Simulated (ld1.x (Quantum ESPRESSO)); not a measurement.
# At, ultrasoft: a sweep of the radius of the model core

Aim: generate and test one potential in full, then change the radius of the model core and see what happens to hardness, ghosts and transferability.

Method: ld1.x (Quantum ESPRESSO) 7.5, PBE, scalar-relativistic.

## 1. Settings

The settings as typed:

- element: astatine (At, Z = 85)
- type: ultrasoft
- frozen core: [Xe] 4f14 5d10
- valence charge: 7
- reference configuration: 6s1 6p6
- partial waves: 6s (bound): rcut 1.45, rcutus 1.70 bohr; 6s channel at 1.1 Ry: rcut 1.45, rcutus 1.70 bohr; 6p (bound): rcut 2.00, rcutus 2.35 bohr; 6p channel at 1.4 Ry: rcut 2.00, rcutus 2.35 bohr; 6d channel at 0.2 Ry: rcut 1.45, rcutus 1.80 bohr; 6d channel at 2.15 Ry: rcut 1.45, rcutus 1.80 bohr
- local potential: all-electron potential smoothed inside 2.25 bohr (lloc = -2)
- core correction: a·sin(br)/r model core inside 1.36 bohr
- augmentation charge: PSQ, inside the norm-conserving radii

The outer shells as boxes (Hund's rule for the drawing; the calculation is spin-unpolarised):

```
[Xe] core
4f [↑↓][↑↓][↑↓][↑↓][↑↓][↑↓][↑↓]
5d [↑↓][↑↓][↑↓][↑↓][↑↓]
6s [↑ ]
6p [↑↓][↑↓][↑↓]
```

An earlier all-electron run gives the scale for the radii.

All-electron outer shells of the reference configuration (PBE, scalar-relativistic, ld1.x):

| shell | level (eV) | outermost node (bohr) | outermost maximum (bohr) |
| --- | --- | --- | --- |
| 5p | -118.49 | 0.46 | 0.82 |
| 5d | -41.17 | 0.49 | 0.96 |
| 6s | -20.31 | 0.93 | 1.70 |
| 6p | -7.29 | 1.07 | 2.16 |

## 2. The first potential

The input, At.in:

```
 &input
   title='At', zed=85., rel=1, dft='PBE', iswitch=3,
   config='[Xe] 4f14 5d10 6s1 6p6 6d-2',
   nld=3, rlderiv=2.55, eminld=-3.0, emaxld=5.0, deld=0.02
 /
 &inputp
   pseudotype=3, tm=.true., lloc=-2, rcloc=2.25,
   nlcc=.true., rcore=1.36,
   which_augfun='PSQ', rmatch_augfun_nc=.true.,
   file_pseudopw='At.UPF', file_wfcaegen='ae.wfc', file_wfcncgen='nc.wfc', file_beta='beta', file_chi='chi', file_wfcusgen='us.wfc'
 /
6
6S  1  0   1.00   0.00  1.45  1.70  0.0
6S  1  0   0.00   1.10  1.45  1.70  0.0
6P  2  1   6.00   0.00  2.00  2.35  0.0
6P  2  1   0.00   1.40  2.00  2.35  0.0
6D  3  2  -2.00   0.20  1.45  1.80  0.0
6D  3  2  -2.00   2.15  1.45  1.80  0.0
 &test
   configts(1)='6s1 6p6'
 /
```

On the command line:

```console
ld1.x < At.in > At.out
```

The output, At.out (without the banner and most projector matrices):

```text
     Program LD1 v.7.5
     --------------------------- All-electron run ----------------------------

     At
     scalar relativistic calculation

     atomic number is 85.00
     dft =PBE   lsd =0 sic =0 latt =0  beta=0.20 tr2=1.0E-14
     Exchange-correlation= PBE
                           (   1   4   3   4   0   0   0)
     mesh =1285 r(mesh) = 100.21809 a.u. xmin = -7.00 dx = 0.01250
     1 Ry =  13.60569312 eV, c = 137.03599908

     n l     nl                  e(Ry)          e(Ha)          e(eV)
     1 0     1S 1( 2.00)     -7051.9418     -3525.9709    -95946.5566
     2 0     2S 1( 2.00)     -1278.5245      -639.2623    -17395.2125
     2 1     2P 1( 6.00)     -1086.9835      -543.4918    -14789.1642
     3 0     3S 1( 2.00)      -312.0403      -156.0201     -4245.5242
     3 1     3P 1( 6.00)      -257.7205      -128.8603     -3506.4664
     4 0     4S 1( 2.00)       -73.5925       -36.7963     -1001.2776
     4 1     4P 1( 6.00)       -55.8102       -27.9051      -759.3362
     3 2     3D 1(10.00)      -204.9648      -102.4824     -2788.6878
     5 0     5S 1( 2.00)       -13.8334        -6.9167      -188.2136
     5 1     5P 1( 6.00)        -8.7091        -4.3546      -118.4934
     4 2     4D 1(10.00)       -36.0441       -18.0220      -490.4047
     4 3     4F 1(14.00)       -14.4210        -7.2105      -196.2079
     5 2     5D 1(10.00)        -3.0257        -1.5128       -41.1667
     6 0     6S 1( 1.00)        -1.4931        -0.7465       -20.3141
     6 1     6P 1( 6.00)        -0.5358        -0.2679        -7.2894

     final scf error:  7.8E-16 reached in  26 iterations

     Etot =  -45734.915100 Ry,  -22867.457550 Ha, -622255.219859 eV

     Ekin =   52287.026656 Ry,   26143.513328 Ha,  711401.238991 eV
     Encl = -114626.678887 Ry,  -57313.339444 Ha,-1559575.416650 eV
     Eh   =   17426.856915 Ry,    8713.428457 Ha,  237104.467281 eV
     Exc  =    -822.119783 Ry,    -411.059892 Ha,  -11185.509481 eV

     normalization and overlap integrals

     s(1S/1S) =  1.000000  <r> =   0.0153  <r2> =    0.0003  r(max) =   0.0093
     s(2S/2S) =  1.000000  <r> =   0.0643  <r2> =    0.0049  r(max) =   0.0541
     s(2P/2P) =  1.000000  <r> =   0.0588  <r2> =    0.0042  r(max) =   0.0454
     s(3S/3S) =  1.000000  <r> =   0.1659  <r2> =    0.0315  r(max) =   0.1526
     s(3P/3P) =  1.000000  <r> =   0.1685  <r2> =    0.0329  r(max) =   0.1545
     s(4S/4S) =  1.000000  <r> =   0.3632  <r2> =    0.1488  r(max) =   0.3438
     s(4P/4P) =  1.000000  <r> =   0.3884  <r2> =    0.1713  r(max) =   0.3614
     s(3D/3D) =  1.000000  <r> =   0.1528  <r2> =    0.0273  r(max) =   0.1265
     s(5S/5S) =  1.000000  <r> =   0.7884  <r2> =    0.6953  r(max) =   0.7370
     s(5P/5P) =  1.000000  <r> =   0.8945  <r2> =    0.8999  r(max) =   0.8248
     s(4D/4D) =  1.000000  <r> =   0.4064  <r2> =    0.1903  r(max) =   0.3706
     s(4F/4F) =  1.000000  <r> =   0.4177  <r2> =    0.2071  r(max) =   0.3270
     s(5D/5D) =  1.000000  <r> =   1.1191  <r2> =    1.4371  r(max) =   0.9582
     s(6S/6S) =  1.000000  <r> =   1.9363  <r2> =    4.2231  r(max) =   1.7029
     s(6P/6P) =  1.000000  <r> =   2.5803  <r2> =    7.6368  r(max) =   2.1594

     ------------------------ End of All-electron run ------------------------

     --------------------- Generating US pseudopotential ---------------------

      Generating local potential from pseudized AE potential:
      Matching radius rcloc =   2.2500
      Enforcing V''(0)=0 (lloc=-2)

      Local pseudo, rcloc= 2.242 Estimated cut-off energy=     6.36 Ry

      Computing core charge for nlcc:

       r > 1.38 : true rho core
       r < 1.38 : rho core = a sin(br)/r    a=  13.15  b=   1.92

      Integrated core pseudo-charge :  12.74
      Wfc-us  6S rcutus= 1.703  Estimated cut-off energy=    15.31 Ry
      Wfc-us  6S rcutus= 1.703  Estimated cut-off energy=    19.16 Ry
      Wfc-us  6P rcutus= 2.357  Estimated cut-off energy=    13.78 Ry
      Wfc-us  6P rcutus= 2.357  Estimated cut-off energy=    18.92 Ry
      Wfc-us  6D rcutus= 1.790  Estimated cut-off energy=    66.17 Ry
      Wfc-us  6D rcutus= 1.790  Estimated cut-off energy=    31.39 Ry

     Q pseudized with Bessel functions
     Expected ecutrho=     226.6387 due to l1=  2   l2=  2

     ------------------- End of pseudopotential generation -------------------

     [... the all-electron block is printed once more ...]


     Computing logarithmic derivative in   2.55645
     Computing logarithmic derivative in   2.55645
     Computing the partial wave expansion
     R is outside the sphere for l=    0 j= 0.00
     R is outside the sphere for l=    0 j= 0.00
     R is outside the sphere for l=    1 j= 0.00
     R is outside the sphere for l=    1 j= 0.00
     R is outside the sphere for l=    2 j= 0.00
     R is outside the sphere for l=    2 j= 0.00

     ---------------------- Testing the pseudopotential ----------------------

     At
     scalar relativistic calculation

     atomic number is 85.00   valence charge is  7.00
     dft =PBE   lsd =0 sic =0 latt =0  beta=0.20 tr2=1.0E-14
     mesh =1285 r(mesh) = 100.21809 xmin = -7.00 dx = 0.01250

     n l     nl             e AE (Ry)        e PS (Ry)    De AE-PS (Ry)
     1 0     6S   1( 1.00)       -1.49306       -1.49306        0.00000
     2 1     6P   1( 6.00)       -0.53576       -0.53576        0.00000

     eps = 2.6E-15  iter =  3

     Etot =  -45734.915100 Ry,  -22867.457550 Ha, -622255.219859 eV
     Etotps =   -40.702763 Ry,     -20.351382 Ha,    -553.789306 eV

     Ekin =       7.226490 Ry,       3.613245 Ha,      98.321408 eV
     Encl =     -42.213304 Ry,     -21.106652 Ha,    -574.341261 eV
     Ehrt =      17.818547 Ry,       8.909274 Ha,     242.433686 eV
     Ecxc =     -24.596046 Ry,     -12.298023 Ha,    -334.646259 eV
     (Ecc =     -19.067939 Ry,      -9.533969 Ha,    -259.432521 eV)
     Epseu=       1.061550 Ry,       0.530775 Ha,      14.443119 eV

     ---------------------- End of pseudopotential test ----------------------
```

Wall time 1.2 s (1 thread, shared host). This counts the later configuration tests of the new file too.

Partial waves on a coarse radial grid (AE all-electron, PS pseudo):

| r (bohr) | 6p AE | 6p PS | 6s AE | 6s PS |
| --- | --- | --- | --- | --- |
| 0.118 | -0.1536 | 0.0074 | -0.2098 | 0.0270 |
| 0.235 | 0.1390 | 0.0288 | 0.2216 | 0.0580 |
| 0.353 | 0.1819 | 0.0636 | 0.1874 | 0.0971 |
| 0.470 | -0.0570 | 0.1094 | -0.1973 | 0.1464 |
| 0.588 | -0.2684 | 0.1648 | -0.4286 | 0.2080 |
| 0.705 | -0.3423 | 0.2262 | -0.4100 | 0.2808 |
| 0.822 | -0.2952 | 0.2914 | -0.2271 | 0.3633 |
| 0.940 | -0.1720 | 0.3581 | 0.0242 | 0.4530 |
| 1.058 | -0.0161 | 0.4233 | 0.2736 | 0.5447 |
| 1.175 | 0.1418 | 0.4841 | 0.4833 | 0.6323 |
| 1.292 | 0.2863 | 0.5392 | 0.6428 | 0.7110 |
| 1.410 | 0.4106 | 0.5878 | 0.7527 | 0.7762 |
| 1.528 | 0.5108 | 0.6285 | 0.8177 | 0.8224 |
| 1.645 | 0.5870 | 0.6607 | 0.8461 | 0.8463 |
| 1.763 | 0.6427 | 0.6850 | 0.8466 | 0.8466 |
| 1.880 | 0.6797 | 0.7014 | 0.8265 | 0.8265 |
| 1.998 | 0.7012 | 0.7104 | 0.7916 | 0.7916 |
| 2.115 | 0.7097 | 0.7125 | 0.7474 | 0.7474 |
| 2.232 | 0.7079 | 0.7083 | 0.6974 | 0.6974 |
| 2.350 | 0.6977 | 0.6977 | 0.6442 | 0.6442 |
| 2.468 | 0.6811 | 0.6811 | 0.5902 | 0.5902 |
| 2.585 | 0.6597 | 0.6597 | 0.5376 | 0.5376 |
| 2.702 | 0.6349 | 0.6349 | 0.4870 | 0.4870 |
| 2.820 | 0.6073 | 0.6073 | 0.4387 | 0.4387 |
| 2.938 | 0.5782 | 0.5782 | 0.3935 | 0.3935 |
| 3.055 | 0.5485 | 0.5485 | 0.3521 | 0.3521 |

## 3. Configuration tests

The input, At.test.in:

```
 &input
   title='At', zed=85., rel=1, dft='PBE', iswitch=2,
   config='[Xe] 4f14 5d10 6s1 6p6 6d-2'
 /
 &test
   file_pseudo='At.UPF', nconf=8,
   configts(1)='6s1 6p6',
   configts(2)='6s2 6p5',
   configts(3)='6s2 6p4',
   configts(4)='6s2 6p3',
   configts(5)='6s2 6p4.5',
   configts(6)='6s2 6p2',
   configts(7)='6s2 6p1',
   configts(8)='6s1 6p5'
 /
```

On the command line:

```console
ld1.x < At.test.in > At.test.out
```

At.test.out, the pseudopotential blocks, shortened:

```text
     ---------------------- Testing the pseudopotential ----------------------

     At
     scalar relativistic calculation

     atomic number is 85.00   valence charge is  7.00
     dft =PBE   lsd =0 sic =0 latt =0  beta=0.20 tr2=1.0E-14
     mesh =1285 r(mesh) = 100.21809 xmin = -7.00 dx = 0.01250

     n l     nl             e AE (Ry)        e PS (Ry)    De AE-PS (Ry)
     1 0     6S   1( 1.00)       -1.49306       -1.49306        0.00000
     2 1     6P   1( 6.00)       -0.53576       -0.53576        0.00000

     eps = 2.6E-15  iter =  3

     Etot =  -45734.915100 Ry,  -22867.457550 Ha, -622255.219860 eV
     Etotps =   -40.702763 Ry,     -20.351382 Ha,    -553.789306 eV

     Ekin =       7.226490 Ry,       3.613245 Ha,      98.321408 eV
     Encl =     -42.213304 Ry,     -21.106652 Ha,    -574.341261 eV
     Ehrt =      17.818547 Ry,       8.909274 Ha,     242.433686 eV
     Ecxc =     -24.596046 Ry,     -12.298023 Ha,    -334.646259 eV
     (Ecc =     -19.067939 Ry,      -9.533969 Ha,    -259.432521 eV)
     Epseu=       1.061550 Ry,       0.530775 Ha,      14.443119 eV

     ---------------------- End of pseudopotential test ----------------------

     ---------------------- Testing the pseudopotential ----------------------

     At
     [...]
     n l     nl             e AE (Ry)        e PS (Ry)    De AE-PS (Ry)
     1 0     6S   1( 2.00)       -1.42396       -1.41500       -0.00897  !
     2 1     6P   1( 5.00)       -0.49001       -0.48874       -0.00127

     eps = 6.4E-15  iter =  9

     Etot =  -45735.860677 Ry,  -22867.930339 Ha, -622268.085088 eV
     Etotps =   -41.644490 Ry,     -20.822245 Ha,    -566.602155 eV
     dEtot_ae =      -0.945577 Ry
     dEtot_ps =      -0.941727 Ry,   Delta E=      -0.003850 Ry

     [...]
     ---------------------- End of pseudopotential test ----------------------
```

6 tests gave no usable energy difference (6s2 6p4; 6s2 6p3; 6s2 6p4.5; 6s2 6p2; others); the test run stopped with "negative rho".

Energies count from the reference configuration 6s1 6p6; the error is all-electron less pseudo.

```tsv
valence configuration	charge	ΔE all-electron (eV)	error AE − PS (meV)
6s2 6p5	0	-12.865	-52
```

(Part 1 of 2 ends here.)
